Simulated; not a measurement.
# Cu⁺ in [Ne] 3s1.75 3p6 3d10 4s0.25: an all-electron calculation

What are the levels of the copper ion Cu+, how large are its shells, and how does its energy divide?

Program: a radial shooting solver on a logarithmic mesh, Libxc functionals. Level of theory: non-relativistic Kohn-Sham, TPSS, spin-unpolarised, spherical densities, point nucleus. These are calculated values, not measurements, unless marked.

### 1 Starting point

```
element       : copper (Z = 29)
charge        : +1
electrons     : 28
configuration : [Ne] 3s1.75 3p6 3d10 4s0.25
```

In the logs a row gives level, spin channel, occupation and eigenvalue; Etot, Ekin, Encl (electron-nucleus), Eh (Hartree) and Exc are energies, all in hartree; err is the last residual, it the number of iterations.

### 2 Self-consistent calculation

Input:

```text
Z 29
configuration [Ne] 3s1.75 3p6 3d10 4s0.25
relativity non-relativistic
functional tpss,tpss
spin unpolarised
nucleus point
```

Standard output:

```text
1s      1   2.0000        -322.43219607
2s      1   2.0000         -38.71007543
2p      1   6.0000         -33.93026552
3s      1   1.7500          -4.49678192
3p      1   6.0000          -3.00902486
3d      1  10.0000          -0.55257018
4s      1   0.2500          -0.42781273
Etot -1639.2657394685282
Ekin 1638.089740636205
Encl -3913.8340900979583
Eh 703.3973809962376
Exc -66.91877100301267
err 1.1039014753196993e-06
it 13
```

### 3 Radial structure

From the orbitals of this run (lengths in bohr):

```
level  occupation  energy (eV)      <r>  outermost maximum (interpolated)  90 % within  nodes
   1s           2      -8773.8  0.05287                            0.0349       0.0941      0
   2s           2      -1053.4   0.2383                             0.199        0.368      1
   2p           6      -923.29   0.2077                             0.159        0.339      0
   3s        1.75      -122.36   0.7220                             0.621         1.08      2
   3p           6      -81.880   0.7538                             0.623         1.17      1
   3d          10      -15.036   0.9824                             0.600         1.75      0
   4s        0.25      -11.641    2.626                              2.14         3.99      3
```

The radial density on a logarithmic grid:

```
r (bohr)  4πr²ρ (e/bohr)
 0.00173          0.5653
 0.00260           1.215
 0.00391           2.547
 0.00584           5.071
 0.00878           9.674
  0.0132           16.95
  0.0199           26.17
  0.0299           33.67
  0.0445           34.15
  0.0670           28.82
   0.101           30.08
   0.151           39.21
   0.228           33.17
   0.342           18.59
   0.511           21.18
   0.768           19.38
    1.16           8.207
    1.74           2.197
    2.61          0.4839
    3.90         0.07233
```

Slater integrals of the outer shells (eV):

```
integral  shells   value
      F0  4s, 4s   9.368
      F0  4s, 3d  11.927
      G2  4s, 3d   1.438
      F0  4s, 3p  12.220
      G1  4s, 3p   0.625
      F0  4s, 3s  12.254
      G0  4s, 3s   0.449
      F0  3d, 3d  26.242
      F2  3d, 3d  11.740
      F4  3d, 3d   7.232
```

X-ray form factor f at sin θ/λ (1/Å): 0.05: 27.63, 0.15: 25.12, 0.25: 21.58, 0.4: 16.45, 0.6: 11.49, 1: 7.14, 1.5: 5.24.

### 4 Summary of results

```
                        quantity                value
                    total energy  -1639.26574 hartree
exchange-correlation share of it               4.08 %
                            −T/E               0.9993
          highest occupied level       4s, -11.641 eV
    most extended occupied level  4s, <r> = 2.63 bohr
 radius at density 0.001 e/bohr³            3.41 bohr
    maxima of the radial density                    3
```

4 principal shells are occupied and 3 maxima appear in the radial density; where shells overlap, one shows as a shoulder or not at all. The ratio −T/E is 0.9993; for a non-relativistic Coulomb system it is 1 up to the kinetic part of correlation. This is not the tabulated ground configuration, so its levels and sizes aren't those of the ground state, and no measured value stands beside it.

The run behind this took 0.12 s of wall time on one thread (processor not recorded).
